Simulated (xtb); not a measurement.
# C2H9NSi2 (SMILES [SiH3]C/C=N\[SiH3]) at GFN1-xTB

Aim: a geometry optimisation of C2H9NSi2. 

Program for the calculation: xtb 6.7.1.

2 further runs of the same task are left out: 2 set aside as unsound or not needed.

## (1) Starting point

C2H9NSi2: 14 atoms, total charge 0, spin state singlet. As SMILES, `[SiH3]C/C=N\[SiH3]`. All atoms were displaced at random from a relaxed shape. The run starts from this shape.

Bond lengths: Si1–C2 1.826 Å, C2–C3 1.587 Å, C3–N4 1.251 Å, N4–Si5 1.816 Å, Si1–H6 1.451 Å, Si1–H7 1.496 Å, Si1–H8 1.440 Å, C2–H9 1.152 Å, C2–H10 1.086 Å, C3–H11 0.974 Å, Si5–H12 1.448 Å, Si5–H13 1.375 Å, Si5–H14 1.495 Å. Some angles: Si1–C2–C3 114.0°, C2–C3–N4 121.4°, C3–N4–Si5 134.3°, Si1–C2–H9 112.2°, Si1–C2–H10 114.3°, C3–C2–H9 108.3°, C3–C2–H10 106.9°, C2–Si1–H6 105.5°, C2–Si1–H7 108.6°, C2–Si1–H8 111.0°.

## (2) A geometry optimisation at GFN1-xTB

input.inp reads:

```
$chrg 0
$spin 0
$opt
   hessian=old
$end
```

struc.tmol reads:

```
$coord
     -3.944765490634      1.638014604826      2.169613460944  si
     -1.101407974477      0.939855288083      0.344289202646  c
      0.062190886761     -1.771504858269      0.883673730398  c
      1.920585352241     -2.579570646420     -0.333725633609  n
      4.122324157304     -1.172234909628     -2.559180501536  si
     -4.545736192787      4.255776616225      1.618796090138  h
     -3.341451528086      1.373245077504      4.917936650294  h
     -5.910534194515     -0.169338358028      1.642795611921  h
     -1.434075361456      1.126768099069     -1.799321626824  h
      0.416231076210      2.300665967687      0.588271742596  h
     -0.986229167181     -2.788215307840      2.005093904534  h
      2.986920009845     -0.488966634747     -4.953463501437  h
      5.381240804268      0.851340516405     -1.525424722320  h
      5.903296543457     -3.336160294937     -2.911860088175  h
$end
```

On the command line:

```console
$ xtb struc.tmol -I input.inp --gfn1 --opt normal -P 1 > xtb.out 2> xtb.err
```

The program printed:

```text
* xtb version 6.7.1
[...]
[WARNING] Please study the warnings concerning your input carefully
-1- prog_main_parseArguments: The use of '--gfn1' is discouraged, please use '--gfn 1' next time
########################################################################
[...]
          :  # basis functions                  50          :
[...]
          :  # electrons                        30          :
[...]
          :  Hamiltonian                  GFN1-xTB          :
[...]
          :  net charge                          0          :
          :  unpaired electrons                  0          :
[...]
   *** convergence criteria satisfied after 11 iterations ***
[...]
   *** GEOMETRY OPTIMIZATION CONVERGED AFTER 56 ITERATIONS ***
[...]
   *** convergence criteria satisfied after 3 iterations ***
[...]
         ::                     SUMMARY                     ::
         :::::::::::::::::::::::::::::::::::::::::::::::::::::
         :: total energy             -16.000827843106 Eh    ::
         :: gradient norm              0.000542429261 Eh/a0 ::
         :: HOMO-LUMO gap              2.917448552391 eV    ::
         ::.................................................::
         :: SCC energy               -16.187033963779 Eh    ::
         :: -> electrostatic           0.023216371930 Eh    ::
         :: repulsion energy           0.191600657056 Eh    ::
         :: dispersion energy         -0.005394536383 Eh    ::
         :: halogen bond corr.         0.000000000000 Eh    ::
         :: add. restraining           0.000000000000 Eh    ::
         :: total charge               0.000000000000 e     ::
         :::::::::::::::::::::::::::::::::::::::::::::::::::::
[...]
        15        2.0000           -0.3978844             -10.8270 (HOMO)
        16                         -0.2906702              -7.9095 (LUMO)
[...]
     #   Z sym  total        # sym  WBO       # sym  WBO       # sym  WBO
 ---------------------------------------------------------------------------
     1  14 si   4.029 --     2 c    0.984     8 h    0.936     6 h    0.934
                             7 h    0.934
     2   6 c    3.965 --     3 c    1.015     1 si   0.984     9 h    0.921
                            10 h    0.916
     3   6 c    3.954 --     4 n    1.761     2 c    1.015    11 h    0.961
                             5 si   0.103
     4   7 n    3.295 --     3 c    1.761     5 si   1.371
     5  14 si   4.347 --     4 n    1.371    12 h    0.941    13 h    0.940
                            14 h    0.940     3 c    0.103
     6   1 h    0.990 --     1 si   0.934
     7   1 h    0.990 --     1 si   0.934
     8   1 h    0.990 --     1 si   0.936
     9   1 h    1.001 --     2 c    0.921
[...]
          | TOTAL ENERGY              -16.000827843106 Eh   |
          | GRADIENT NORM               0.000542429261 Eh/α |
          | HOMO-LUMO GAP               2.917448552391 eV   |
           -------------------------------------------------
[...]
```

Standard error:

```text
normal termination of xtb
```

It took 1.9 s on 1 thread of Intel Xeon at 2.50GHz (Skylake/Cascade Lake), shared host.

The path in brief:

| step | energy from the first frame kept (eV) |
| --- | --- |
| 0 | 0.0000 |
| 3 | -0.7108 |
| 6 | -0.7853 |
| 9 | -0.8246 |
| 12 | -0.8435 |
| 15 | -0.8657 |
| 18 | -0.9031 |
| 21 | -0.9426 |
| 24 | -0.9685 |
| 27 | -0.9871 |
| 30 | -1.0044 |
| 33 | -1.0181 |
| 36 | -1.0306 |
| 39 | -1.0316 |
| 42 | -1.0358 |
| 45 | -1.0365 |
| 48 | -1.0373 |
| 51 | -1.0378 |
| 54 | -1.0382 |
| 55 | -1.0383 |

After the run. Bond lengths: Si1–C2 1.915 Å, C2–C3 1.501 Å, C3–N4 1.264 Å, N4–Si5 1.689 Å, Si1–H6 1.453 Å, Si1–H7 1.452 Å, Si1–H8 1.454 Å, C2–H9 1.098 Å, C2–H10 1.100 Å, C3–H11 1.096 Å, Si5–H12 1.447 Å, Si5–H13 1.455 Å, Si5–H14 1.447 Å. Some angles: Si1–C2–C3 110.4°, C2–C3–N4 123.9°, C3–N4–Si5 163.5°, Si1–C2–H9 111.5°, Si1–C2–H10 109.5°, C3–C2–H9 109.1°, C3–C2–H10 109.0°, C2–Si1–H6 109.4°, C2–Si1–H7 108.8°, C2–Si1–H8 109.8°.

## (3) Results

Level: GFN1-xTB.

| quantity | value |
| --- | --- |
| total energy at the end | -16.00083 Eh |
| dipole moment | 2.78 D |
| HOMO energy | -10.83 eV |
| LUMO energy | -7.91 eV |
| HOMO–LUMO gap | 2.92 eV |
| dispersion energy | -14.16 kJ/mol |

**Reading.** At the final geometry: Bond lengths: Si1–C2 1.915 Å, C2–C3 1.501 Å, C3–N4 1.264 Å, N4–Si5 1.689 Å, Si1–H6 1.453 Å, Si1–H7 1.452 Å, Si1–H8 1.454 Å, C2–H9 1.098 Å, C2–H10 1.100 Å, C3–H11 1.096 Å, Si5–H12 1.447 Å, Si5–H13 1.455 Å, Si5–H14 1.447 Å. Some angles: Si1–C2–C3 110.4°, C2–C3–N4 123.9°, C3–N4–Si5 163.5°, Si1–C2–H9 111.5°, Si1–C2–H10 109.5°, C3–C2–H9 109.1°, C3–C2–H10 109.0°, C2–Si1–H6 109.4°, C2–Si1–H7 108.8°, C2–Si1–H8 109.8°. The optimisation took 56 steps and changed the energy by -1.038 eV. Mulliken charges run from -0.35 on N4 to +0.28 on Si1.
